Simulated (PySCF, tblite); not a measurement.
# C₆H₁₂O: deprotonation

What do calculations give for the deprotonation of C₆H₁₂O (`CC(C)(C)CC=O`)?

Computed with tblite 0.8.0 and PySCF 2.14.0 and routines of our own; the level stands in each step. Atoms count from 0.

### Step 1. The system as given

19 atoms, charge 0, multiplicity 1; geometry from: start built from the parent or by distance geometry.

### Step 2. Geometry optimisation with GFN2-xTB

What the job is given:

```
{"job": {"kind": "relax", "xc": "GFN2-xTB", "basis": "xTB"}, "charge": 0, "multiplicity": 1}
C     -1.590000    -0.618500     0.553000
C     -0.330000     0.040200    -0.023000
C     -0.240100     1.476300     0.504500
C     -0.405600     0.024000    -1.555900
C      0.878200    -0.799000     0.524000
C      2.259100    -0.357500     0.086500
O      2.536100     0.609400    -0.629400
H     -1.696000    -1.641800     0.227700
H     -1.596100    -0.621100     1.653000
H     -2.508200    -0.071400     0.233700
H     -0.176300     1.517000     1.586000
H     -1.172600     2.027200     0.223400
H      0.579500     2.032800     0.095300
H      0.449300     0.522000    -2.010900
H     -1.322500     0.523600    -1.885300
H     -0.426600    -1.016600    -1.893500
H      0.883200    -0.799000     1.613100
H      0.776500    -1.848900     0.180900
H      3.082700    -0.980200     0.501800
```

The run is started by

```bash
> OMP_NUM_THREADS=1 python redox_run.py task.json out
```

The driver reads the jobs from task.json and runs them one after another.

Standard output:

```text
step      E/eV     max force
  0    -626.23374    2.685
  1    -626.28306    3.393
  2    -626.34449    0.403
  3    -626.35279    0.204
  4    -626.36306    0.282
  5    -626.36641    0.239
  6    -626.37030    0.136
  7    -626.37281    0.113
  8    -626.37454    0.078
  9    -626.37521    0.058
 10    -626.37560    0.046
 11    -626.37601    0.053
 12    -626.37652    0.074
 13    -626.37705    0.075
 14    -626.37755    0.052
 15    -626.37796    0.055
 16    -626.37827    0.039
 17    -626.37849    0.041
 18    -626.37862    0.032
 19    -626.37872    0.027
 20    -626.37880    0.020
 21    -626.37887    0.020
 22    -626.37893    0.023
 23    -626.37900    0.026
 24    -626.37908    0.027
 25    -626.37916    0.022
 26    -626.37922    0.017
 27    -626.37926    0.016
 28    -626.37930    0.017
 29    -626.37934    0.023
 30    -626.37938    0.022
 31    -626.37941    0.019
 32    -626.37944    0.015
 33    -626.37947    0.015
 34    -626.37951    0.015
 35    -626.37955    0.012
 36    -626.37958    0.012
 37    -626.37962    0.015
 38    -626.37965    0.012
 39    -626.37967    0.009
```

Along the way: (not every step is listed)

```csv
step,energy from step 0 (eV),largest force (eV/Å)
0,0.0000,2.6852
1,-0.0493,3.3930
2,-0.1107,0.4030
3,-0.1191,0.2038
4,-0.1293,0.2818
5,-0.1327,0.2386
6,-0.1366,0.1364
7,-0.1391,0.1135
8,-0.1408,0.0783
10,-0.1419,0.0457
12,-0.1428,0.0735
14,-0.1438,0.0516
16,-0.1445,0.0390
18,-0.1449,0.0324
20,-0.1451,0.0196
22,-0.1452,0.0229
24,-0.1453,0.0273
26,-0.1455,0.0170
28,-0.1456,0.0168
30,-0.1456,0.0224
32,-0.1457,0.0151
34,-0.1458,0.0153
35,-0.1458,0.0122
36,-0.1458,0.0124
37,-0.1459,0.0146
38,-0.1459,0.0124
39,-0.1459,0.0091
```

Close pairs (by a distance rule), those that changed most:

```
  bond  before (Å)  after (Å)  change (Å)
 C5–O6       1.235      1.198      -0.037
C2–H11       1.119      1.087      -0.031
 C1–C4       1.569      1.538      -0.031
 C0–H9       1.116      1.087      -0.028
 C4–C5       1.514      1.499      -0.015
C4–H17       1.109      1.095      -0.014
C2–H12       1.072      1.086      +0.014
 C0–H8       1.100      1.088      -0.012
```

The next job starts from the end point, and lists it.

### Step 3. Vibrational analysis with GFN2-xTB

What the job is given:

```
{"job": {"kind": "ir", "xc": "GFN2-xTB", "basis": "xTB"}, "charge": 0, "multiplicity": 1}
C     -1.609639    -0.621985     0.564057
C     -0.341274     0.029197     0.002948
C     -0.251533     1.472030     0.502459
C     -0.397032     0.007489    -1.525417
C      0.872311    -0.775758     0.498087
C      2.229191    -0.308502     0.063570
O      2.499801     0.627117    -0.633937
H     -1.700021    -1.651790     0.224320
H     -1.597792    -0.619994     1.652102
H     -2.489905    -0.076053     0.232958
H     -0.196826     1.499587     1.589238
H     -1.129579     2.032277     0.189813
H      0.629509     1.960885     0.097680
H      0.483439     0.484639    -1.945193
H     -1.277332     0.541187    -1.876205
H     -0.447329    -1.015794    -1.893290
H      0.883637    -0.795035     1.592784
H      0.783970    -1.818240     0.175325
H      3.036796    -0.952756     0.473779
```

Standard output:

```text
mode    cm-1     km/mol
  1      92.4      6.52
  2     123.8      0.53
  3     186.9      6.23
  4     201.1      0.00
  5     247.0      0.18
  6     249.2      0.06
  7     299.6      1.34
  8     323.0      0.49
  9     404.6      0.40
 10     407.5      2.09
 11     413.0      1.18
 12     676.5     20.77
 13     713.0      3.00
 14     802.9      2.21
 15     921.6      9.77
 16     947.2      7.20
 17     964.8      0.49
 18     967.4      0.65
 19     972.4      1.65
 20    1018.4     12.59
 21    1045.4      3.19
 22    1052.0      0.75
 23    1132.7      5.82
 24    1225.0      1.45
 25    1271.1     28.19
 26    1287.6     14.88
 27    1322.5     56.98
 28    1397.3     15.56
 29    1408.5      8.78
 30    1409.7     11.53
 31    1422.2     11.90
 32    1436.9      6.49
 33    1491.0      0.11
 34    1494.4      0.01
 35    1495.9      0.30
 36    1507.9      5.01
 37    1510.3      2.50
 38    1513.8      7.10
 39    1797.4    279.01
 40    2719.6    178.27
 41    2934.3     16.52
 42    2955.6     19.48
 43    3020.5      7.02
 44    3024.8      8.37
 45    3026.7     86.61
 46    3029.5     40.31
 47    3036.6     28.94
 48    3037.5     21.54
 49    3043.5     86.05
 50    3061.7      2.22
 51    3066.1     25.45
ZPE 437.297  H(298)-E 463.058  G(298)-E 352.252 kJ/mol  S 371.65 J/(mol K)
```

The strongest bands and the atoms that carry them (share of the mass-weighted mode):

```
cm⁻¹  km/mol                                 atoms
1271    28.2                               C1 54 %
1322    57.0  C4 30 %, H16 22 %, H17 21 %, C1 15 %
1797   279.0                      C5 60 %, O6 38 %
2720   178.3                              H18 94 %
3027    86.6  H7 33 %, H8 23 %, H10 12 %, H15 11 %
3030    40.3             H8 36 %, H7 28 %, H9 18 %
3037    28.9                    H14 60 %, H11 16 %
3044    86.0           H9 46 %, H11 24 %, H14 18 %
```

### Step 4. Optimising the geometry at PBE0-D3(BJ)/ma-def2-SVP

The job, as its differences from that of step 3:

```diff
@@ -1,2 +1,2 @@
-{"job": {"kind": "ir", "xc": "GFN2-xTB", "basis": "xTB"}, "charge": 0, "multiplicity": 1}
+{"job": {"xc": "PBE0", "basis": "ma-def2-SVP", "d3": "d3bj", "grid": 1, "kind": "geom"}, "charge": 0, "multiplicity": 1}
 C     -1.609639    -0.621985     0.564057
```

Standard output:

```text
step   0  E = -310.51003265  max force = 0.015347
step   1  E = -310.51208000  max force = 0.002304
step   2  E = -310.51210636  max force = 0.000257
step   3  E = -310.51210533  max force = 0.000071
optimisation converged
```

Wall time 37 s (1 thread of Intel Xeon Gold 6455B, shared host); peak memory 0.81 GiB.

Step by step:

| step | energy from step 0 (eV) | largest force component (eV/Å) |
| --- | --- | --- |
| 0 | 0.0000 | 0.7892 |
| 1 | -0.0557 | 0.1185 |
| 2 | -0.0564 | 0.0132 |
| 3 | -0.0564 | 0.0037 |

Distances of close pairs at the start and the end, largest changes first:

| bond | before (Å) | after (Å) | change (Å) |
| --- | --- | --- | --- |
| C2–H11 | 1.087 | 1.102 | +0.014 |
| C0–H8 | 1.088 | 1.102 | +0.014 |
| C0–H7 | 1.088 | 1.102 | +0.014 |
| C2–H10 | 1.089 | 1.102 | +0.014 |
| C0–H9 | 1.087 | 1.101 | +0.014 |
| C3–H14 | 1.088 | 1.102 | +0.014 |
| C3–H15 | 1.089 | 1.102 | +0.014 |
| C4–H17 | 1.095 | 1.108 | +0.013 |

The end geometry stands in the next job.

```
                         at the end point                value
  point group (found at 0.08 Å tolerance)                   Cs
rotational constants (GHz, main isotopes)  4.023, 1.834, 1.761
                        dipole moment (D)                 2.61
```

### Step 5. Single point (C6H12O): wB97X-D3(BJ)/ma-def2-TZVP

Geometry: PBE0-D3(BJ)/ma-def2-SVP.

What the job is given:

```
{"job": {"kind": "sp", "xc": "wB97X", "basis": "ma-def2-TZVP", "d3": "d3bj", "grid": 2}, "charge": 0, "multiplicity": 1}
C     -1.594429    -0.631558     0.559589
C     -0.338322     0.038528    -0.005626
C     -0.269343     1.483258     0.498873
C     -0.403685     0.018224    -1.535946
C      0.875616    -0.759290     0.489463
C      2.256060    -0.327301     0.088314
O      2.545803     0.611370    -0.607712
H     -1.681710    -1.675835     0.217972
H     -1.587587    -0.635674     1.661722
H     -2.499923    -0.096284     0.233050
H     -0.217162     1.516773     1.599627
H     -1.170247     2.038420     0.193026
H      0.607761     2.007435     0.095001
H      0.472828     0.508727    -1.981294
H     -1.305246     0.545040    -1.886647
H     -0.454182    -1.014954    -1.917304
H      0.885486    -0.803475     1.596432
H      0.793480    -1.820993     0.183738
H      3.066811    -0.981202     0.507443
```

Standard output:

```text
coarse grid: 15048 points
cycle   1  E = -311.2289582524  dE =  9.844e-01  |g| = 8.154e-01  |ddm| = 3.316e+00
cycle   2  E = -311.1155172325  dE =  1.134e-01  |g| = 1.207e+00  |ddm| = 2.060e+00
cycle   3  E = -311.3699522122  dE = -2.544e-01  |g| = 5.388e-02  |ddm| = 1.312e+00
cycle   4  E = -311.3707077775  dE = -7.556e-04  |g| = 2.979e-02  |ddm| = 1.088e-01
cycle   5  E = -311.3709301419  dE = -2.224e-04  |g| = 6.075e-03  |ddm| = 5.073e-02
cycle   6  E = -311.3709462098  dE = -1.607e-05  |g| = 1.991e-03  |ddm| = 1.956e-02
cycle   7  E = -311.3709481360  dE = -1.926e-06  |g| = 9.139e-04  |ddm| = 9.285e-03
final grid: 142920 points
cycle   8  E = -311.3549613506  dE = -7.492e-05  |g| = 5.236e-03  |ddm| = 1.071e-01
cycle   9  E = -311.3549606895  dE =  6.611e-07  |g| = 6.037e-03  |ddm| = 1.710e-02
cycle  10  E = -311.3549667826  dE = -6.093e-06  |g| = 7.232e-04  |ddm| = 4.791e-03
cycle  11  E = -311.3549668747  dE = -9.212e-08  |g| = 2.959e-04  |ddm| = 1.723e-03
cycle  12  E = -311.3549668967  dE = -2.200e-08  |g| = 3.350e-05  |ddm| = 6.021e-04
cycle  13  E = -311.3549668971  dE = -3.986e-10  |g| = 1.775e-05  |ddm| = 1.326e-04
converged SCF energy = -311.3549668971
```


### Step 6. Optimising the geometry with GFN2-xTB

This step treats C6H11O−, `CC(C)(C)/C=C\[O-]`.

What the job is given:

```
{"job": {"kind": "relax", "xc": "GFN2-xTB", "basis": "xTB"}, "charge": -1, "multiplicity": 1}
C     -1.578200    -0.637700     0.554300
C     -0.349100     0.047200    -0.028600
C     -0.251900     1.475600     0.502100
C     -0.406200     0.032800    -1.556500
C      0.872400    -0.763100     0.500800
C      2.245100    -0.329000     0.079500
O      2.546200     0.617200    -0.618700
H     -1.670300    -1.666800     0.223000
H     -1.578600    -0.642500     1.660500
H     -2.509300    -0.099000     0.238400
H     -0.224100     1.512800     1.592800
H     -1.178700     2.031700     0.192900
H      0.596600     2.009800     0.111600
H      0.480200     0.506800    -1.990200
H     -1.312700     0.562000    -1.886100
H     -0.460600    -1.013000    -1.896300
H      0.794700    -1.814800     0.186700
H      3.063300    -0.992600     0.503900
```

Standard output:

```text
step      E/eV     max force
  0    -616.51632    4.857
  1    -616.79864    2.708
  2    -616.92234    1.079
  3    -617.00886    1.386
  4    -617.11693    1.653
  5    -617.23222    0.818
  6    -617.26782    0.562
  7    -617.31465    0.595
  8    -617.33891    0.592
  9    -617.36193    0.422
 10    -617.38068    0.310
 11    -617.39594    0.464
 12    -617.40551    0.292
 13    -617.41007    0.127
 14    -617.41263    0.126
 15    -617.41454    0.118
 16    -617.41614    0.100
 17    -617.41721    0.090
 18    -617.41811    0.092
 19    -617.41907    0.100
 20    -617.42019    0.092
 21    -617.42139    0.112
 22    -617.42256    0.097
 23    -617.42374    0.093
 24    -617.42514    0.110
 25    -617.42665    0.102
 26    -617.42793    0.085
 27    -617.42881    0.065
 28    -617.42932    0.048
 29    -617.42962    0.031
 30    -617.42976    0.027
 31    -617.42985    0.025
 32    -617.42993    0.022
 33    -617.43005    0.034
 34    -617.43021    0.040
 35    -617.43039    0.037
 36    -617.43057    0.030
 37    -617.43073    0.028
 38    -617.43087    0.024
 39    -617.43099    0.025
 40    -617.43108    0.021
 41    -617.43116    0.025
 42    -617.43124    0.025
 43    -617.43130    0.018
 44    -617.43135    0.015
 45    -617.43139    0.018
 46    -617.43144    0.021
 47    -617.43151    0.024
 48    -617.43161    0.033
 49    -617.43174    0.030
 50    -617.43189    0.024
 51    -617.43202    0.025
 52    -617.43213    0.033
 53    -617.43222    0.041
 54    -617.43230    0.029
 55    -617.43236    0.020
 56    -617.43241    0.018
 57    -617.43247    0.025
 58    -617.43254    0.037
 59    -617.43261    0.020
 60    -617.43264    0.013
 61    -617.43266    0.013
 62    -617.43268    0.014
 63    -617.43272    0.024
 64    -617.43278    0.023
 65    -617.43283    0.017
 66    -617.43287    0.016
 67    -617.43290    0.017
 68    -617.43295    0.029
 69    -617.43307    0.042
 70    -617.43326    0.048
 71    -617.43348    0.051
 72    -617.43364    0.031
 73    -617.43372    0.020
 74    -617.43377    0.020
 75    -617.43381    0.021
 76    -617.43384    0.015
 77    -617.43387    0.010
 78    -617.43388    0.010
 79    -617.43391    0.018
 80    -617.43394    0.023
 81    -617.43399    0.020
 82    -617.43403    0.017
 83    -617.43407    0.017
 84    -617.43412    0.016
 85    -617.43415    0.017
 86    -617.43419    0.015
 87    -617.43421    0.013
 88    -617.43423    0.011
 89    -617.43424    0.008
```

The steps of the relaxation: (not every step is listed)

```csv
step,energy from step 0 (eV),largest force (eV/Å)
0,0.0000,4.8569
1,-0.2823,2.7078
2,-0.4060,1.0789
3,-0.4925,1.3856
4,-0.6006,1.6525
5,-0.7159,0.8180
6,-0.7515,0.5623
7,-0.7983,0.5946
8,-0.8226,0.5924
15,-0.8982,0.1179
22,-0.9062,0.0968
29,-0.9133,0.0307
36,-0.9143,0.0297
43,-0.9150,0.0178
50,-0.9156,0.0236
57,-0.9162,0.0253
64,-0.9165,0.0232
71,-0.9172,0.0509
78,-0.9176,0.0104
84,-0.9178,0.0157
85,-0.9178,0.0169
86,-0.9179,0.0149
87,-0.9179,0.0132
88,-0.9179,0.0110
89,-0.9179,0.0081
```

Close pairs (by a distance rule), those that changed most:

```
  bond  before (Å)  after (Å)  change (Å)
 C4–C5       1.500      1.359      -0.141
 C5–O6       1.214      1.264      +0.051
 C1–C4       1.558      1.510      -0.048
C2–H11       1.124      1.093      -0.031
 C0–H9       1.121      1.092      -0.029
 C0–H8       1.106      1.090      -0.016
C4–H16       1.100      1.084      -0.016
C3–H15       1.101      1.090      -0.011
```

The end geometry stands in the next job.

### Step 7. Harmonic vibrations with GFN2-xTB

What the job is given:

```
{"job": {"kind": "ir", "xc": "GFN2-xTB", "basis": "xTB"}, "charge": -1, "multiplicity": 1}
C     -1.578357    -0.688259     0.514399
C     -0.332279     0.007300    -0.043708
C     -0.265798     1.444415     0.495611
C     -0.437997     0.081509    -1.575086
C      0.920649    -0.740645     0.345987
C      2.170386    -0.338047    -0.004256
O      2.543386     0.666750    -0.675128
H     -1.660971    -1.700160     0.117842
H     -1.526848    -0.751966     1.601107
H     -2.483081    -0.138432     0.244813
H     -0.252268     1.442370     1.585474
H     -1.113558     2.045402     0.155663
H      0.660106     1.886834     0.137951
H      0.477678     0.531696    -1.948441
H     -1.295754     0.680053    -1.894262
H     -0.531321    -0.918411    -1.998936
H      0.799338    -1.644675     0.932516
H      2.985694    -1.028416     0.378431
```

Standard output:

```text
mode    cm-1     km/mol
  1      45.1      5.65
  2     165.1     16.21
  3     217.3      0.02
  4     239.8      1.83
  5     269.1      1.07
  6     286.2      0.65
  7     299.8      6.28
  8     352.6      5.32
  9     401.6      0.91
 10     410.9      1.11
 11     487.6     10.42
 12     610.1      0.06
 13     702.8     17.17
 14     809.6      3.85
 15     891.0     27.37
 16     939.0      1.32
 17     942.6      0.11
 18     954.8      1.55
 19     962.4      4.68
 20    1034.5      1.38
 21    1039.0      0.09
 22    1155.3     16.51
 23    1213.1     36.50
 24    1236.0     39.65
 25    1264.1     49.14
 26    1374.3     27.52
 27    1375.1      4.04
 28    1389.9     10.62
 29    1401.9      5.26
 30    1415.2     13.14
 31    1491.8      2.56
 32    1502.3      4.69
 33    1503.9      3.20
 34    1510.6      0.75
 35    1513.4      0.79
 36    1524.8      0.12
 37    1699.5    539.33
 38    2407.1    709.29
 39    2932.3      3.31
 40    2940.8    170.05
 41    2959.1    228.53
 42    2986.0    123.03
 43    2988.4      0.50
 44    2996.0     14.83
 45    2997.2    221.75
 46    3005.2    136.41
 47    3040.9      2.84
 48    3046.6     16.59
ZPE 400.340  H(298)-E 425.451  G(298)-E 316.306 kJ/mol  S 366.07 J/(mol K)
```

The strongest bands and the atoms that carry them (share of the mass-weighted mode):

```
cm⁻¹  km/mol                                 atoms
1264    49.1                     C1 49 %, H16 14 %
1700   539.3                      C5 62 %, C4 23 %
2407   709.3                              H17 94 %
2941   170.1                    H11 52 %, H14 32 %
2959   228.5                               H9 81 %
2986   123.0                              H16 85 %
2997   221.8  H10 34 %, H7 27 %, H15 19 %, H8 12 %
3005   136.4                      H8 46 %, H7 32 %
```

### Step 8. Geometry optimisation at PBE0-D3(BJ)/ma-def2-SVP

This step treats C6H11O−, `CC(C)(C)/C=C\[O-]`.

The job, as its differences from that of step 7:

```diff
@@ -1,2 +1,2 @@
-{"job": {"kind": "ir", "xc": "GFN2-xTB", "basis": "xTB"}, "charge": -1, "multiplicity": 1}
+{"job": {"xc": "PBE0", "basis": "ma-def2-SVP", "d3": "d3bj", "grid": 1, "kind": "geom"}, "charge": -1, "multiplicity": 1}
 C     -1.578357    -0.688259     0.514399
```

Standard output:

```text
step   0  E = -309.92419150  max force = 0.025742
step   1  E = -309.92627102  max force = 0.003302
step   2  E = -309.92630389  max force = 0.000911
step   3  E = -309.92630714  max force = 0.000147
optimisation converged
```

It took 36 s on 1 thread of Intel Xeon Gold 6455B, shared host; peak memory 0.77 GiB.

Along the way:

```
step  energy from step 0 (eV)  largest force component (eV/Å)
   0                   0.0000                          1.3237
   1                  -0.0566                          0.1698
   2                  -0.0575                          0.0468
   3                  -0.0576                          0.0076
```

Distances of close pairs at the start and the end, largest changes first:

```
  bond  before (Å)  after (Å)  change (Å)
 C4–C5       1.359      1.385      +0.026
C3–H13       1.087      1.101      +0.015
C2–H11       1.093      1.108      +0.014
C2–H12       1.087      1.101      +0.014
C3–H14       1.094      1.108      +0.014
 C0–H8       1.090      1.104      +0.014
 C0–H7       1.090      1.104      +0.014
C2–H10       1.090      1.103      +0.013
```

The end geometry stands in the next job.

```csv
at the end point,value
point group (found at 0.08 Å tolerance),Cs
"rotational constants (GHz, main isotopes)","4.143, 1.855, 1.774"
```

### Step 9. Single point (C6H11O−, CC(C)(C)/C=C\[O-], multiplicity 1): wB97X-D3(BJ)/ma-def2-TZVP

Geometry: PBE0-D3(BJ)/ma-def2-SVP.

What the job is given:

```
{"job": {"kind": "sp", "xc": "wB97X", "basis": "ma-def2-TZVP", "d3": "d3bj", "grid": 2}, "charge": -1, "multiplicity": 1}
C     -1.565205    -0.682524     0.516836
C     -0.328168     0.018906    -0.047394
C     -0.271275     1.454430     0.503485
C     -0.449486     0.092815    -1.579378
C      0.919595    -0.745679     0.345754
C      2.198804    -0.361276    -0.020075
O      2.568310     0.633537    -0.710540
H     -1.639396    -1.712778     0.128194
H     -1.511703    -0.742488     1.617534
H     -2.492722    -0.145625     0.246639
H     -0.248148     1.438401     1.605877
H     -1.143686     2.055817     0.180175
H      0.652351     1.937115     0.147973
H      0.469055     0.541678    -1.988384
H     -1.322455     0.696991    -1.895677
H     -0.553974    -0.920134    -2.002473
H      0.810354    -1.650833     0.955259
H      3.001036    -1.056386     0.369302
```

Standard output:

```text
coarse grid: 14424 points
cycle   1  E = -310.5955182496  dE =  9.064e-01  |g| = 8.910e-01  |ddm| = 3.242e+00
cycle   2  E = -310.2703535502  dE =  3.252e-01  |g| = 1.547e+00  |ddm| = 1.273e+03
cycle   3  E = -310.7698632787  dE = -4.995e-01  |g| = 1.454e-01  |ddm| = 1.258e+03
cycle   4  E = -310.7745969758  dE = -4.734e-03  |g| = 8.480e-02  |ddm| = 1.046e+01
cycle   5  E = -310.7764136012  dE = -1.817e-03  |g| = 1.435e-02  |ddm| = 3.946e+00
cycle   6  E = -310.7765229734  dE = -1.094e-04  |g| = 7.520e-03  |ddm| = 1.357e+00
cycle   7  E = -310.7765509481  dE = -2.797e-05  |g| = 2.268e-03  |ddm| = 4.380e-01
cycle   8  E = -310.7765568831  dE = -5.935e-06  |g| = 6.108e-04  |ddm| = 1.644e-01
final grid: 137552 points
cycle   9  E = -310.7605716872  dE = -6.773e-05  |g| = 4.880e-03  |ddm| = 1.301e-01
cycle  10  E = -310.7605711917  dE =  4.955e-07  |g| = 5.585e-03  |ddm| = 2.637e-02
cycle  11  E = -310.7605767750  dE = -5.583e-06  |g| = 7.386e-04  |ddm| = 1.400e-02
cycle  12  E = -310.7605768821  dE = -1.071e-07  |g| = 3.376e-04  |ddm| = 2.784e-03
cycle  13  E = -310.7605769130  dE = -3.086e-08  |g| = 5.261e-05  |ddm| = 2.453e-03
cycle  14  E = -310.7605769148  dE = -1.841e-09  |g| = 2.769e-05  |ddm| = 1.270e-03
converged SCF energy = -310.7605769148
```

Wall time 23 s (1 thread of Intel Xeon Gold 6455B, shared host); peak memory 1.4 GiB.

[end of part 1 of 3]
